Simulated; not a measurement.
# Ni2C3: a trial structure relaxed, part 2 of 4

Aim: relax Ni2C3 from this start, A-type sesquioxide type (P-3m1, No. 164), and see where it ends.

DFT PBE, scalar-relativistic, plane waves, PAW.

### Step 3. Rough relaxation on the coarse mesh

Input file input.yaml:

```yaml
crystal:
  lattice:
    - [3.1277285984, 0.0, 0.0]
    - [-1.5638642992, 2.7086924223, 0.0]
    - [0.0, 0.0, 4.8662376416]
  atoms:
    - { symbol: Ni, position: [0.3333333333, 0.6666666667, 0.245] }
    - { symbol: Ni, position: [0.6666666667, 0.3333333333, 0.755] }
    - { symbol: C, position: [0.0, 0.0, 0.0] }
    - { symbol: C, position: [0.3333333333, 0.6666666667, 0.645] }
    - { symbol: C, position: [0.6666666667, 0.3333333333, 0.355] }
basis:
  ecutwfc: 420
kpoints:
  mp_grid: { grid: [6, 6, 4] }
hamiltonian:
  xc: pbe
scf:
  occupations: { method: gaussian, width: 0.1 }
  lower_state_search: "off"
output:
  forces: true
  stress: true
  eigenvalues: true
relax:
  adjacent_minimum: "off"
  f_tol: 0.04
  max_steps: 70
  cell: { stress_tol: 0.4 }
```

On the command line:

```console
> dft run input.yaml --threads 1 --pin off --max-ram 2560MiB --backend cpu --events-out ev --progress --plain --runs-dir out
```

The log of the run:

```text
Warning: RAYON_NUM_THREADS=1 ignored (pool sized by the plan → 1); use --threads N
Engine: dft, aarch64-unknown-linux-gnu
Pseudopotentials: kind: paw
Pseudopotential: Ni, paw, valence charge 18, recommended cutoff 420 eV (normal), Ni.paw
Pseudopotential: C, paw, valence charge 4, recommended cutoff 420 eV (normal), C.paw
Functional definition: PBE
  parameter kappa = 0.804
  parameter beta = 0.06672455060314922
  exchange = pbe_x(kappa = kappa, mu = beta*pi^2/3)
  correlation = pbe_c(beta = beta)
Crystal: 5 atoms, lattice volume = 41.227 Å³
Basis set: ecut = 420 eV, 797 PW (Γ), exchange–correlation on 48×48×72 points (8 copies of the dense FFT grid, shifted against one another)
Bands: 29, of which v1, the nominal top of the filled ones, is band 24 counted from 1 (23 counted from 0)
Symmetry: 12 space group operations
Space group: P-3m1 (ITA 164), of the structure as read, at distance tolerance 3.5e-5 Å
k-points: 24 of 144
Non-local potential: Ni, projectors of the file, l = 0: 3, l = 1: 2, l = 2: 3, l = 3: 1
Non-local potential: C, projectors of the file, l = 0: 2, l = 1: 2, l = 2: 1
PAW form: soft (Blöchl's): semilocal exchange-correlation on the pseudo side does not see the compensation charge
PAW one-centre angular grid: Ni, 590 points (default); XC on 64 Gauss nodes
PAW one-centre angular grid: C, 110 points (default); XC on 64 Gauss nodes
Initial density: superposition of atomic densities (neutral atoms: chi_scale 0, normalization atom), corrected by the library's trained network
Initial wavefunctions: pseudopotential atomic-orbital guess
Functional: x = pbe(κ = 0.804, μ = 0.2195149727645171), c = pbe(β = 0.06672455060314922)
SCF iter   1: F=—  HF=-12423.640671 eV  |F-HF|=—  |Δ(HF+E_count)|=         —  Δρ=1.27e-2  dr2=6.76e-2  ethr=1.77e-3  ⟨swp⟩=5.4  Hψ=2479  notcnv=0
preconditioner: auto → Kerker (q_TF=auto, 2.798 Å⁻¹)  [metal: Δε(μ)=0.043 eV  Ē_g=7.406 eV  σ=0.100 eV  W_gap=0.24  n_scr=22 (ndim 8)  ℏωp=32.7 eV  f_vac=0.005  D(μ)=3.03/eV (n_scr^D=34)]
SCF iter   2: F=—  HF=-12423.634278 eV  |F-HF|=—  |Δ(HF+E_count)|=   6.39e-3  Δρ=6.64e-3  dr2=2.09e-2  ethr=1.41e-4  ⟨swp⟩=1.0  Hψ=889  notcnv=0
SCF iter   3: F=—  HF=-12423.631950 eV  |F-HF|=—  |Δ(HF+E_count)|=   2.33e-3  Δρ=1.14e-3  dr2=4.61e-4  ethr=4.36e-5  ⟨swp⟩=2.0  Hψ=900  notcnv=0
SCF iter   4: F=—  HF=-12423.631885 eV  |F-HF|=—  |Δ(HF+E_count)|=   6.48e-5  Δρ=4.44e-4  dr2=8.14e-5  ethr=9.60e-7  ⟨swp⟩=2.0  Hψ=1201  notcnv=0
SCF iter   5: F=—  HF=-12423.631868 eV  |F-HF|=—  |Δ(HF+E_count)|=   1.76e-5  Δρ=1.17e-4  dr2=7.95e-6  ethr=1.70e-7  ⟨swp⟩=2.0  Hψ=913  notcnv=0  defer=1
SCF iter   6: F=—  HF=-12423.631868 eV  |F-HF|=—  |Δ(HF+E_count)|=   2.02e-8  Δρ=3.45e-5  dr2=7.77e-7  ethr=1.66e-8  ⟨swp⟩=2.5  Hψ=1054  notcnv=0  defer=1
SCF iter   7: F=-12423.631868 eV  HF=-12423.631868 eV  |F-HF|=2.28e-8  |Δ(HF+E_count)|=   2.43e-7  Δρ=1.46e-5  dr2=9.29e-8  ethr=2.08e-10  ⟨swp⟩=7.3  Hψ=3075  notcnv=0
SCF 1 converged in 7 iterations: F = -12423.631868 eV  dr2 = 9.29e-8
relax step   1: F+E_penalty+E_count = -12423.63186784 eV  Δ(F+E_penalty+E_count) = +0.000e0 eV  max|allowed force component| = 1.409e0 eV/Å  Δτ_max = 0.0000 Å  P = +14.241 GPa  Ω = 41.227 Å³  (7 SCF iters, dr2 threshold 1.00e-7 eV, accepted)
[... from here on, the SCF cycles and remarks between the steps are left out ...]
relax step   2: F+E_penalty+E_count = -12423.84756115 eV  Δ(F+E_penalty+E_count) = -2.157e-1 eV  max|allowed force component| = 1.330e0 eV/Å  Δτ_max = 0.0459 Å  P = +5.608 GPa  Ω = 42.277 Å³  energy of the carried Pulay correction = -2.546e-3 eV  (7 SCF iters, dr2 threshold 5.00e-7 eV, accepted)
relax step   3: F+E_penalty+E_count = -12424.36687934 eV  Δ(F+E_penalty+E_count) = -5.193e-1 eV  max|allowed force component| = 1.265e0 eV/Å  Δτ_max = 0.1344 Å  P = -9.091 GPa  Ω = 43.268 Å³  energy of the carried Pulay correction = -4.891e-3 eV  (8 SCF iters, dr2 threshold 5.00e-7 eV, accepted)
relax step   4: F+E_penalty+E_count = -12425.61203234 eV  Δ(F+E_penalty+E_count) = -1.245e0 eV  max|allowed force component| = 2.281e0 eV/Å  Δτ_max = 0.1929 Å  P = -17.895 GPa  Ω = 42.840 Å³  energy of the carried Pulay correction = -3.886e-3 eV  (9 SCF iters, dr2 threshold 5.00e-7 eV, accepted)
relax step   5: F+E_penalty+E_count = -12427.05316906 eV  Δ(F+E_penalty+E_count) = -1.441e0 eV  max|allowed force component| = 9.051e-1 eV/Å  Δτ_max = 0.1924 Å  P = -14.300 GPa  Ω = 41.731 Å³  energy of the carried Pulay correction = -1.230e-3 eV  (9 SCF iters, dr2 threshold 5.00e-7 eV, accepted)
relax step   6: F+E_penalty+E_count = -12428.01958936 eV  Δ(F+E_penalty+E_count) = -9.664e-1 eV  max|allowed force component| = 7.633e-1 eV/Å  Δτ_max = 0.1208 Å  P = +3.488 GPa  Ω = 39.496 Å³  energy of the carried Pulay correction = +4.343e-3 eV  (9 SCF iters, dr2 threshold 5.00e-7 eV, accepted)
relax step   7: F+E_penalty+E_count = -12428.35545447 eV  Δ(F+E_penalty+E_count) = -3.359e-1 eV  max|allowed force component| = 1.420e0 eV/Å  Δτ_max = 0.1095 Å  P = +16.352 GPa  Ω = 38.539 Å³  energy of the carried Pulay correction = +6.825e-3 eV  (8 SCF iters, dr2 threshold 5.00e-7 eV, accepted)
relax step   8: F+E_penalty+E_count = -12428.47573550 eV  Δ(F+E_penalty+E_count) = -1.203e-1 eV  max|allowed force component| = 6.451e-1 eV/Å  Δτ_max = 0.0292 Å  P = -1.915 GPa  Ω = 40.101 Å³  energy of the carried Pulay correction = +2.804e-3 eV  (9 SCF iters, dr2 threshold 5.00e-7 eV, accepted)
relax step   9: F+E_penalty+E_count = -12428.50783008 eV  Δ(F+E_penalty+E_count) = -3.209e-2 eV  max|allowed force component| = 2.491e-1 eV/Å  Δτ_max = 0.0271 Å  P = -2.659 GPa  Ω = 39.891 Å³  energy of the carried Pulay correction = +3.336e-3 eV  (7 SCF iters, dr2 threshold 5.00e-7 eV, accepted)
relax step  10: F+E_penalty+E_count = -12428.50794126 eV  Δ(F+E_penalty+E_count) = -1.112e-4 eV  max|allowed force component| = 2.969e-1 eV/Å  Δτ_max = 0.0290 Å  P = +4.111 GPa  Ω = 38.891 Å³  energy of the carried Pulay correction = +5.905e-3 eV  (8 SCF iters, dr2 threshold 5.00e-7 eV, rejected (line search))
relax step  11: F+E_penalty+E_count = -12428.51743089 eV  Δ(F+E_penalty+E_count) = -9.601e-3 eV  max|allowed force component| = 8.117e-2 eV/Å  Δτ_max = 0.0104 Å  P = +0.158 GPa  Ω = 39.456 Å³  energy of the carried Pulay correction = +4.447e-3 eV  (9 SCF iters, accepted)
relax step  12: F+E_penalty+E_count = -12428.51836354 eV  Δ(F+E_penalty+E_count) = -9.327e-4 eV  max|allowed force component| = 5.292e-3 eV/Å  Δτ_max = 0.0046 Å  P = -0.002 GPa  Ω = 39.401 Å³  energy of the carried Pulay correction = +4.587e-3 eV  (6 SCF iters, dr2 threshold 5.00e-7 eV, accepted)
relax step  13: F+E_penalty+E_count = -12428.96717414 eV  Δ(F+E_penalty+E_count) = -4.488e-1 eV  max|allowed force component| = 2.962e-1 eV/Å  Δτ_max = 0.0000 Å  P = +11.133 GPa  Ω = 39.401 Å³  stress off target by 3.12e1 GPa  SCF on the basis re-selected at this cell (its energy is not comparable with the rows above)  (8 SCF iters)
relax step  14: F+E_penalty+E_count = -12429.14546004 eV  Δ(F+E_penalty+E_count) = -1.783e-1 eV  max|allowed force component| = 2.483e-1 eV/Å  Δτ_max = 0.0037 Å  P = +7.552 GPa  Ω = 39.843 Å³  energy of the carried Pulay correction = -1.574e-3 eV  (7 SCF iters, dr2 threshold 5.00e-7 eV, accepted)
relax step  15: F+E_penalty+E_count = -12429.31284061 eV  Δ(F+E_penalty+E_count) = -1.674e-1 eV  max|allowed force component| = 1.665e-1 eV/Å  Δτ_max = 0.0157 Å  P = +2.803 GPa  Ω = 40.431 Å³  energy of the carried Pulay correction = -3.642e-3 eV  (8 SCF iters, dr2 threshold 5.00e-7 eV, accepted)
relax step  16: F+E_penalty+E_count = -12429.41367636 eV  Δ(F+E_penalty+E_count) = -1.008e-1 eV  max|allowed force component| = 2.943e-1 eV/Å  Δτ_max = 0.0206 Å  P = +3.637 GPa  Ω = 40.302 Å³  energy of the carried Pulay correction = -3.625e-3 eV  (6 SCF iters, dr2 threshold 5.00e-7 eV, accepted)
relax step  17: F+E_penalty+E_count = -12429.43603465 eV  Δ(F+E_penalty+E_count) = -2.236e-2 eV  max|allowed force component| = 2.824e-1 eV/Å  Δτ_max = 0.0095 Å  P = +1.738 GPa  Ω = 40.797 Å³  energy of the carried Pulay correction = -5.212e-3 eV  (6 SCF iters, dr2 threshold 5.00e-7 eV, accepted)
relax step  18: F+E_penalty+E_count = -12429.45509251 eV  Δ(F+E_penalty+E_count) = -1.906e-2 eV  max|allowed force component| = 1.426e-1 eV/Å  Δτ_max = 0.0263 Å  P = -0.103 GPa  Ω = 41.590 Å³  energy of the carried Pulay correction = -7.630e-3 eV  (6 SCF iters, dr2 threshold 5.00e-7 eV, accepted)
relax step  19: F+E_penalty+E_count = -12429.45809625 eV  Δ(F+E_penalty+E_count) = -3.004e-3 eV  max|allowed force component| = 2.085e-2 eV/Å  Δτ_max = 0.0104 Å  P = +0.393 GPa  Ω = 41.774 Å³  energy of the carried Pulay correction = -8.211e-3 eV  (6 SCF iters, dr2 threshold 5.00e-7 eV, accepted)
relax step  20: F+E_penalty+E_count = -12429.45800440 eV  Δ(F+E_penalty+E_count) = +9.185e-5 eV  max|allowed force component| = 2.173e-3 eV/Å  Δτ_max = 0.0009 Å  P = -0.034 GPa  Ω = 41.835 Å³  energy of the carried Pulay correction = -8.392e-3 eV  (6 SCF iters, dr2 threshold 4.15e-7 eV, accepted)
relax step  21: F+E_penalty+E_count = -12429.50439070 eV  Δ(F+E_penalty+E_count) = -4.639e-2 eV  max|allowed force component| = 1.008e-2 eV/Å  Δτ_max = 0.0000 Å  P = +1.393 GPa  Ω = 41.835 Å³  stress off target by 3.78e0 GPa  SCF on the basis re-selected at this cell (its energy is not comparable with the rows above)  (6 SCF iters)
relax step  22: F+E_penalty+E_count = -12429.51914102 eV  Δ(F+E_penalty+E_count) = -1.475e-2 eV  max|allowed force component| = 4.374e-3 eV/Å  Δτ_max = 0.0184 Å  P = +0.860 GPa  Ω = 42.629 Å³  energy of the carried Pulay correction = -2.413e-3 eV  (6 SCF iters, dr2 threshold 5.00e-7 eV, accepted)
relax step  23: F+E_penalty+E_count = -12429.52931188 eV  Δ(F+E_penalty+E_count) = -1.017e-2 eV  max|allowed force component| = 5.837e-2 eV/Å  Δτ_max = 0.0222 Å  P = +0.582 GPa  Ω = 43.600 Å³  energy of the carried Pulay correction = -5.854e-3 eV  (6 SCF iters, dr2 threshold 5.00e-7 eV, accepted)
relax step  24: F+E_penalty+E_count = -12429.53277227 eV  Δ(F+E_penalty+E_count) = -3.460e-3 eV  max|allowed force component| = 2.516e-2 eV/Å  Δτ_max = 0.0210 Å  P = +0.772 GPa  Ω = 44.636 Å³  energy of the carried Pulay correction = -1.023e-2 eV  (6 SCF iters, dr2 threshold 5.00e-7 eV, accepted)
relax step  25: F+E_penalty+E_count = -12429.52985691 eV  Δ(F+E_penalty+E_count) = +2.915e-3 eV  max|allowed force component| = 7.809e-2 eV/Å  Δτ_max = 0.0014 Å  P = -1.676 GPa  Ω = 45.038 Å³  energy of the carried Pulay correction = -1.206e-2 eV  (6 SCF iters, dr2 threshold 5.00e-7 eV, rejected (line search))
relax step  26: F+E_penalty+E_count = -12429.53282776 eV  Δ(F+E_penalty+E_count) = -5.549e-5 eV  max|allowed force component| = 1.786e-2 eV/Å  Δτ_max = 0.0007 Å  P = -0.036 GPa  Ω = 44.738 Å³  energy of the carried Pulay correction = -1.068e-2 eV  (6 SCF iters, accepted)
relax step  27: F+E_penalty+E_count = -12429.55074104 eV  Δ(F+E_penalty+E_count) = -1.791e-2 eV  max|allowed force component| = 1.904e-2 eV/Å  Δτ_max = 0.0000 Å  P = +0.182 GPa  Ω = 44.738 Å³  stress off target by 8.50e-1 GPa  SCF on the basis re-selected at this cell (its energy is not comparable with the rows above)  (6 SCF iters)
relax step  28: F+E_penalty+E_count = -12429.55206792 eV  Δ(F+E_penalty+E_count) = -1.327e-3 eV  max|allowed force component| = 4.753e-2 eV/Å  Δτ_max = 0.0119 Å  P = +0.189 GPa  Ω = 45.343 Å³  energy of the carried Pulay correction = -1.652e-3 eV  (6 SCF iters, dr2 threshold 5.00e-7 eV, accepted)
relax step  29: F+E_penalty+E_count = -12429.55114894 eV  Δ(F+E_penalty+E_count) = +9.190e-4 eV  max|allowed force component| = 4.290e-2 eV/Å  Δτ_max = 0.0105 Å  P = -0.119 GPa  Ω = 45.945 Å³  energy of the carried Pulay correction = -3.460e-3 eV  (6 SCF iters, dr2 threshold 1.41e-7 eV, accepted)
relax step  30: F+E_penalty+E_count = -12429.55121927 eV  Δ(F+E_penalty+E_count) = -7.033e-5 eV  max|allowed force component| = 1.659e-3 eV/Å  Δτ_max = 0.0015 Å  P = -0.002 GPa  Ω = 45.970 Å³  energy of the carried Pulay correction = -3.533e-3 eV  (6 SCF iters, dr2 threshold 1.15e-7 eV, accepted)
relax step  31: F+E_penalty+E_count = -12429.55502328 eV  Δ(F+E_penalty+E_count) = -3.804e-3 eV  max|allowed force component| = 2.059e-3 eV/Å  Δτ_max = 0.0000 Å  P = +0.010 GPa  Ω = 45.970 Å³  stress off target by 1.21e-1 GPa  SCF on the basis re-selected at this cell (its energy is not comparable with the rows above)  (6 SCF iters)
basis re-selected at this cell: Δ(F+E_penalty+E_count) = -3.804e-3 eV, ΔP = +0.013 GPa vs the last step (what re-selecting the basis moved, of the pressure what is left beyond the Pulay correction that the steps carried, after the strain that the cell walked since its last selection, with what the two solves' SCF thresholds leave and, on support functions, any second-order correction that the steps lacked; it is no measure of the basis error at this ecutwfc). The dense FFT grid was sized anew with the basis: this SCF ran on 18×18×60 points, the steps before it on 18×18×54, so part of this shift can come from that change (see relax.cell in the input reference). This SCF's stress stands 1.21e-1 GPa from its target on what of the cell is left free (relax.cell.stress_tol is 4.00e-1 GPa) and its largest allowed force component is 2.06e-3 eV/Å (relax.f_tol is 4.00e-2 eV/Å): within both
SCF converged after 6 iterations
Free energy (F): -12429.555023 eV
Harris-Foulkes:  -12429.555023 eV  (|F-HF|=7.28e-12)
Internal energy: -12429.537723 eV  (E = F + TS)
E sigma→0 (E₀):  -12429.546373 eV
Entropy (-TS):   -0.017300 eV (-3.460 meV/atom)
Fermi energy:    13.504592 eV
--- Per-component energies (eV) ---
  E_band       = -710.366851
  E_kinetic    = 832.387176
  E_local      = -11494.361209  (includes V_loc(G=0)·N_el)
  E_nonlocal   = 1355.173233
  E_hartree    = 5033.027953
  E_xc         = -312.724094
  E_vxc        = -396.073145  (∫ρ·V_xc dr)
  E_paw        = -3558.625167  (= ΣΔE_a)
  E_vpaw       = -1073.550183  (= ΣTr[D̂ρ^β])
  E_aug_tail   = 0.000863  (compensation charges beyond the density's cutoff)
  E_ewald      = -4284.416476
  E_smearing   = -0.017300  (= −TS)
  E_closure    = 0.000000  (closes the sum)
  Σ components = -12429.555023   (vs F -12429.555023, Δ=0.00e0)
--- Forces (eV/Å), atoms counted from 1 ---
  atom   1  Ni     0.00000000    -0.00000000    -0.00205882
  atom   2  Ni    -0.00000000     0.00000000     0.00205882
  atom   3  C      0.00000000     0.00000000     0.00000000
  atom   4  C      0.00000000    -0.00000000    -0.00130626
  atom   5  C      0.00000000     0.00000000     0.00130626
  max |Σ_I F_I| component: 9.25e-18 eV/Å
--- Stress (GPa, compression-positive) ---
       -0.044988       0.000000      -0.000000
        0.000000      -0.044988      -0.000000
       -0.000000      -0.000000       0.120875
  P = ⅓ Tr σ = 0.0103 GPa (0.103 kbar)
--- Band table (eV; the first three rows and the last of 24) ---
  k-point 0: bands = ["-90.3555", "-90.3523", "-50.7682", "-50.7322", "-50.7111", "-50.7111", "-50.7085", "-50.7085", "-5.8270", "-2.0291", "4.4931", "5.9871", "9.4441", "9.6356", "9.6356", "9.7974", "9.7974", "10.8127", "10.8127", "11.5261", "11.5261", "11.7252", "11.7252", "12.0224", "12.1798", "15.9609", "17.6859", "17.6859", "20.4779"]
[... 3 lines left out ...]
--- Relaxed structure (27 steps of the walk, 25 accepted, 4 SCFs on fresh bases) ---
  F+E_penalty+E_count = -12429.55502328 eV   max|allowed force component| = 2.059e-3 eV/Å   (the final SCF, on the basis selected at the relaxed cell)
  cell:  # Å, volume = 45.9696 Å³
    - [2.5600506421748443, 5.812383609883673e-35, 1.3368482302732447e-33]
    - [-1.2800253210874222, 2.2170688910980814, -5.677506778826312e-34]
    - [2.0799186932839767e-33, 1.8086249506817184e-34, 8.09921436536425]
  atoms:
    - { symbol: Ni, position: [0.33333333333333326, 0.6666666666666665, 0.14891278542724676] }
    - { symbol: Ni, position: [0.6666666666666666, 0.33333333333333326, 0.851087214572753] }
    - { symbol: C, position: [2.879163873843589e-35, -2.74927084999003e-34, -4.0104163713472926e-19] }
    - { symbol: C, position: [0.33333333333333326, 0.6666666666666665, 0.4993763327577087] }
    - { symbol: C, position: [0.6666666666666666, 0.33333333333333326, 0.5006236672422911] }
```

It took 63 s on 1 thread of Arm Neoverse V2, shared host; peak memory 0.32 GiB.

Step by step:

```
step  energy from step 1 (eV/cell)  largest force component (eV/Å)  pressure (GPa)  volume (Å³)
   1                        0.0000                          1.4092           14.24        41.23
   2                       -0.2157                          1.3303            5.61        42.28
   3                       -0.7350                          1.2648           -9.09        43.27
   4                       -1.9802                          2.2815          -17.90        42.84
   5                       -3.4213                          0.9051          -14.30        41.73
   6                       -4.3877                          0.7633            3.49        39.50
   7                       -4.7236                          1.4196           16.35        38.54
   8                       -4.8439                          0.6451           -1.91        40.10
   9                       -4.8760                          0.2491           -2.66        39.89
  10                       -4.8761                          0.2969            4.11        38.89
  11                       -4.8856                          0.0812            0.16        39.46
  12                       -4.8865                          0.0053            0.00        39.40
  13                       -5.3353                          0.2962           11.13        39.40
  14                       -5.5136                          0.2483            7.55        39.84
  15                       -5.6810                          0.1665            2.80        40.43
  16                       -5.7818                          0.2943            3.64        40.30
  17                       -5.8042                          0.2824            1.74        40.80
  18                       -5.8232                          0.1426           -0.10        41.59
  19                       -5.8262                          0.0209            0.39        41.77
  20                       -5.8261                          0.0022           -0.03        41.84
  21                       -5.8725                          0.0101            1.39        41.84
  22                       -5.8873                          0.0044            0.86        42.63
  23                       -5.8974                          0.0584            0.58        43.60
  24                       -5.9009                          0.0252            0.77        44.64
  25                       -5.8980                          0.0781           -1.68        45.04
  26                       -5.9010                          0.0179           -0.04        44.74
  27                       -5.9189                          0.0190            0.18        44.74
  28                       -5.9202                          0.0475            0.19        45.34
  29                       -5.9193                          0.0429           -0.12        45.95
  30                       -5.9194                          0.0017            0.00        45.97
  31                       -5.9232                          0.0021            0.01        45.97
```

Step 1 is the start. Steps 13, 21, 27, 31 each repeat the geometry before them on a plane-wave basis chosen anew, so the energy can jump there without any move. Steps 10, 25 were tried and not accepted.

|  | before | after | change |
| --- | --- | --- | --- |
| a (Å) | 3.128 | 2.560 | -18.1 % |
| b (Å) | 3.128 | 2.560 | -18.1 % |
| c (Å) | 4.866 | 8.099 | +66.4 % |
| volume (Å³/atom) | 8.25 | 9.19 | +11.5 % |
| shortest distance (Å) | 1.883 | 1.478 | -21.5 % |
| space group (0.01 Å) | P-3m1 | P-3m1 | same |

The end holds layers, chains or molecules that no bond joins, and this functional has no dispersion term, so the space between them comes out too large.

The run keeps the 12 symmetry operations of the start, so it could not have lowered the symmetry.

(Part 2 of 4 ends here.)
